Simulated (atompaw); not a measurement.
**A PAW (atompaw) potential for Mo, from input to tests**

Do these settings give a usable potential? It is generated, then checked for scattering, ghosts and hardness.

The numbers are computed with atompaw 4.2.0.5 (PBE, scalar-relativistic, spin-unpolarised reference atom).

## (1) The design

Typed settings, in words:

- element: molybdenum (Mo, Z = 42)
- type: PAW
- frozen core: [Kr]
- valence charge: 6
- reference configuration: 4d5 5s1 5p0
- partial waves: 5s (bound): rc 3.00 bohr; 5s channel at 0.3 Ry: rc 3.00 bohr; 5p (bound, empty): rc 3.00 bohr; 5p channel at 0.45 Ry: rc 3.00 bohr; 4d (bound): rc 2.00 bohr; 4d channel at 2.2 Ry: rc 3.00 bohr
- local potential: troulliermartins scheme with l = 3 at 0 Ry, radius 2.30 bohr
- core correction: smooth core density matched at 2.45 bohr
- augmentation charge: sinc compensation charge, radius 2.40 bohr; PAW radius 3.00 bohr; waves and projectors: custom polynom2 7 10 vanderbiltortho

The nodes and maxima of the atom's own shells, from an earlier all-electron run, set the scale for the radii.

All-electron outer shells of the reference configuration (PBE, scalar-relativistic, ld1.x):

```tsv
shell	level (eV)	outermost node (bohr)	outermost maximum (bohr)
4s	-64.35	0.51	0.99
4p	-38.49	0.52	1.08
5s	-4.09	1.34	2.93
4d	-3.75	0.53	1.38
5p	-1.04	1.54	4.11
```

## (2) Generation

Contents of Mo.input:

```
Mo 42
GGA-PBE scalarrelativistic loggrid 1500 logderivrange -2 5 176
5 5 4 0 0 0
5 0 1
5 1 0
4 2 5
0 0 0
c
c
c
c
v
c
c
c
v
c
v
2
3.00 2.40 2.30 2.45
y
0.3
n
y
0.45
n
y
2.2
n
custom polynom2 7 10 vanderbiltortho sinc
3 0 troulliermartins
3.00
3.00
3.00
3.00
2.00
3.00
PWSCFOUT
UPFDX 0.0125d0 UPFXMIN -7.d0 UPFZMESH 42.d0
END
```

Command:

```
atompaw < Mo.input > Mo.log
```

Output in the file Mo (summary file):

```text
 Completed calculations for Mo (AE)

 Exchange-correlation type: GGA, Perdew-Burke-Ernzerhof

 Radial integration grid is logarithmic 
 r0 =   2.0453037E-04 h =   8.5902757E-03   n =      1500 rmax =   8.0000000E+01

 Scalar relativistic calculation

 AEatom converged in  34 iterations
   nz     =  42.00
   delta  =       1.449455579141E-16

 All Electron Orbital energies:         
  n  l      occupancy      energy
  1  0      2.0000000E+00 -1.4569408E+03
  2  0      2.0000000E+00 -2.0576913E+02
  3  0      2.0000000E+00 -3.5024544E+01
  4  0      2.0000000E+00 -4.7294282E+00
  5  0      1.0000000E+00 -3.0036369E-01
  2  1      6.0000000E+00 -1.8395012E+02
  3  1      6.0000000E+00 -2.7873950E+01
  4  1      6.0000000E+00 -2.8286402E+00
  5  1      0.0000000E+00 -7.6682880E-02
  3  2      1.0000000E+01 -1.6241659E+01
  4  2      5.0000000E+00 -2.7584139E-01

 Total energy
   Total                    :    -8097.23876949953592

 ---
 Completed calculations for Mo (SC)

 Exchange-correlation type: GGA, Perdew-Burke-Ernzerhof

 Radial integration grid is logarithmic 
 r0 =   2.0453037E-04 h =   8.5902757E-03   n =      1500 rmax =   8.0000000E+01

 Scalar relativistic calculation

 SCatom converged in   1 iterations
   nz     =  42.00
   delta  =       5.886282671166E-17

 Valence Electron Orbital energies:         
  n  l      occupancy      energy
   5  0      1.0000000E+00 -3.0036369E-01
   5  1      0.0000000E+00 -7.6682880E-02
   4  2      5.0000000E+00 -2.7584139E-01

 Total energy
   Total                    :    -8097.23876949889927
   Valence                  :     -256.22273178365015

 PAW parameters: 
       lmax =            2
         rc =    3.0055958373128777     
        irc =         1118
   rc_shape =    2.4039461888973026     
    rc_vloc =    2.3028708034277985     
    rc_core =    2.4667083846664530     
   Vloc: Norm-conserving Troullier-Martins with l= 3;e=   0.0000E+00
   Projector type: improved polynomial pseudization + Vanderbilt ortho.
   Sinc^2 compensation charge shape zeroed at   2.4039E+00

 Number of basis functions     6
 No.   n  nodes  l      Energy         Cp coeff         Occ
  1    5    4    0   -0.3003637E+00  0.2292360E+03  0.1000000E+01
  2  999    5    0    0.3000000E+00  0.2589926E+02  0.0000000E+00
  3    5    3    1   -0.7668288E-01  0.1062516E+04  0.0000000E+00
  4  999    4    1    0.4500000E+00  0.9126128E+02  0.0000000E+00
  5    4    1    2   -0.2758414E+00  0.7249609E+01  0.5000000E+01
  6  999    2    2    0.2200000E+01  0.3994370E+00  0.0000000E+00

 Eigenvalues of overlap operator (in the basis of projectors):
    1        2.76523525E-01
    2        5.49051921E-01
    3        1.00363119E+00
    4        2.43799819E+02
    5        6.23855070E+03
    6        6.94013303E+03

 Orbital leakage outside PAW augmentation regions
   orb  is_core?  %out_of_sphere
   1 0    T           0.00
   2 0    T           0.00
   3 0    T           0.00
   4 0    T           0.04
   5 0    F          62.84
   2 1    T           0.00
   3 1    T           0.00
   4 1    T           0.29
   5 1    F          88.41
   3 2    T           0.00
   4 2    F          14.26

 Summary of PAW energies
   Total valence energy     :   -256.22271533368206
   Smooth energy            :      9.31010896365842
   One center               :   -265.53282429734048
   Smooth kinetic           :     11.98183823988090
   Vloc energy              :     -4.13672478808230
   Smooth exch-corr         :     -4.49076545193513
   One-center xc            :   -242.42478812178953
```

Wall time 7.5 s (1 thread, shared host).

All-electron and pseudo partial waves u(r) = r·R(r), from the program's wave files:

```tsv
r (bohr)	5p AE	5p PS	5s AE	5s PS
0.115	-0.0476	0.0006	-0.1033	0.0243
0.231	0.0724	0.0026	0.0982	0.0489
0.346	0.0968	0.0059	0.1589	0.0735
0.462	0.0358	0.0105	0.0482	0.0987
0.577	-0.0466	0.0165	-0.0997	0.1242
0.692	-0.1149	0.0239	-0.2101	0.1501
0.808	-0.1569	0.0328	-0.2616	0.1768
0.923	-0.1718	0.0431	-0.2581	0.2039
1.038	-0.1642	0.0549	-0.2136	0.2315
1.154	-0.1399	0.0684	-0.1421	0.2599
1.269	-0.1047	0.0833	-0.0574	0.2885
1.385	-0.0626	0.0998	0.0326	0.3177
1.500	-0.0177	0.1176	0.1201	0.3468
1.615	0.0279	0.1369	0.2020	0.3758
1.731	0.0731	0.1575	0.2768	0.4047
1.846	0.1160	0.1792	0.3421	0.4327
1.962	0.1567	0.2019	0.3988	0.4598
2.077	0.1943	0.2251	0.4463	0.4852
2.192	0.2289	0.2486	0.4854	0.5087
2.308	0.2607	0.2724	0.5173	0.5298
2.423	0.2894	0.2955	0.5419	0.5480
2.538	0.3152	0.3180	0.5604	0.5628
2.654	0.3384	0.3394	0.5734	0.5742
2.769	0.3589	0.3591	0.5815	0.5817
2.885	0.3771	0.3771	0.5854	0.5855
3.000	0.3928	0.3928	0.5856	0.5856
```

## (3) Logarithmic derivatives

Taken from the files of the generation run. The phase is arctan(r·u′/u) with u = r·R, unwrapped, with energies in Ry. A pole is an energy at which the radial function vanishes at the test radius. The pseudo phase is shifted by a multiple of π to meet the all-electron one at the reference energy. Levels narrower than the energy grid can be missing from the poles. The last column is the largest difference on the grid between −1 and +1 Ry.

```tsv
channel	radius (bohr)	reference (Ry)	poles AE	poles PS	window around the reference with phases within 0.05 rad (Ry)	largest difference near zero (rad)
s	3.01	-0.30	1.41	1.41	below 3.2	0.000
p	3.01	-0.08	2.40	2.40	below 3.7	0.001
d	3.01	-0.28	0.01, 4.29	-0.00, 3.45	below 1.4	0.029
```

Phases (rad) along the scan:

```tsv
E (Ry)	d AE	d PS	s AE	s PS
-2.00	1.330	1.322	1.277	1.278
-1.52	1.288	1.277	1.206	1.206
-1.04	1.201	1.187	1.058	1.058
-0.56	0.804	0.780	0.601	0.601
-0.08	-1.487	-1.494	-0.718	-0.718
0.40	-1.759	-1.776	-1.296	-1.296
0.88	-1.922	-1.950	-1.474	-1.474
1.36	-2.223	-2.271	-1.563	-1.564
1.84	-3.217	-3.253	-1.625	-1.627
2.32	-4.193	-4.194	-1.681	-1.685
2.80	-4.474	-4.499	-1.744	-1.758
3.28	-4.592	-4.659	-1.836	-1.890
3.76	-4.660	-4.845	-2.021	-2.364
4.24	-4.708	-6.028	-2.611	-4.104
4.72	-4.749	-7.520	-3.894	-4.530
```

## (4) Plane-wave convergence, by spherical Bessel functions

A separate test, outside the generator: the pseudo-atom's Hamiltonian at the reference potential is diagonalised in spherical Bessel functions j_l(qr) that vanish at 20 bohr, with q² up to the cutoff.

All-electron valence levels (Ry): 5s -0.3004, 5p -0.0767, 4d -0.2758. The lowest levels of each channel (Ry) by cutoff; the last column sums, over occupied levels, occupation times the distance from the level at 400 Ry. A positive value at high cutoff is not a bound level.

```tsv
cutoff (Ry)	s #1	s #2	p #1	d #1	f #1	Σ f·Δε (mRy)
8	-0.7010	-0.2999	-0.0766	0.0499	0.1048	1629.3
10	-1.7850	-0.3003	-0.0766	0.0474	0.1048	1616.4
12	-2.5222	-0.3003	-0.0766	-0.0982	0.1048	888.2
15	-2.9460	-0.3003	-0.0766	-0.2299	0.1048	229.9
18	-3.2139	-0.3004	-0.0766	-0.2712	0.1048	23.2
21	-3.2760	-0.3004	-0.0766	-0.2751	0.1048	3.6
25	-3.3034	-0.3004	-0.0766	-0.2757	0.1048	0.5
30	-3.3199	-0.3004	-0.0766	-0.2758	0.1048	0.4
35	-3.3240	-0.3004	-0.0766	-0.2758	0.1048	0.3
400	-3.3263	-0.3004	-0.0766	-0.2758	0.1048	0.0
```

The sum stays within 10 mRy from 21 Ry and within 1 mRy from 25 Ry. The sum leaves out empty levels, which can need more. Ghost test: ghost state, bound below the all-electron valence or empty levels of the same l: s at -45.3 eV.

## (5) What came out

| quantity | value |
| --- | --- |
| cutoffs for 10 and 1 mRy, occupied levels | 21 Ry and 25 Ry |
| bound ghosts | s at -45.26 eV |
| largest phase difference near zero energy, channels read | 0.029 rad |
| lowest eigenvalue of the overlap (Bessel basis) | 0.564 (s) |
| share of valence orbitals outside the PAW sphere | 5s 63 %, 5p 88 %, 4d 14 % |
| UPF file | written |

What this shows: A bound ghost (s) makes it unfit for use: electrons can fall into a state that the atom doesn't have. The potential is soft on the atom at that tolerance: the looser tolerance needs 21 Ry. The slowest occupied level is 4d: taken alone it needs 21 Ry to come within 1 mRy, against 6 Ry or less for 5s. Near zero energy the phases of the channels with partial waves agree within 0.029 rad.
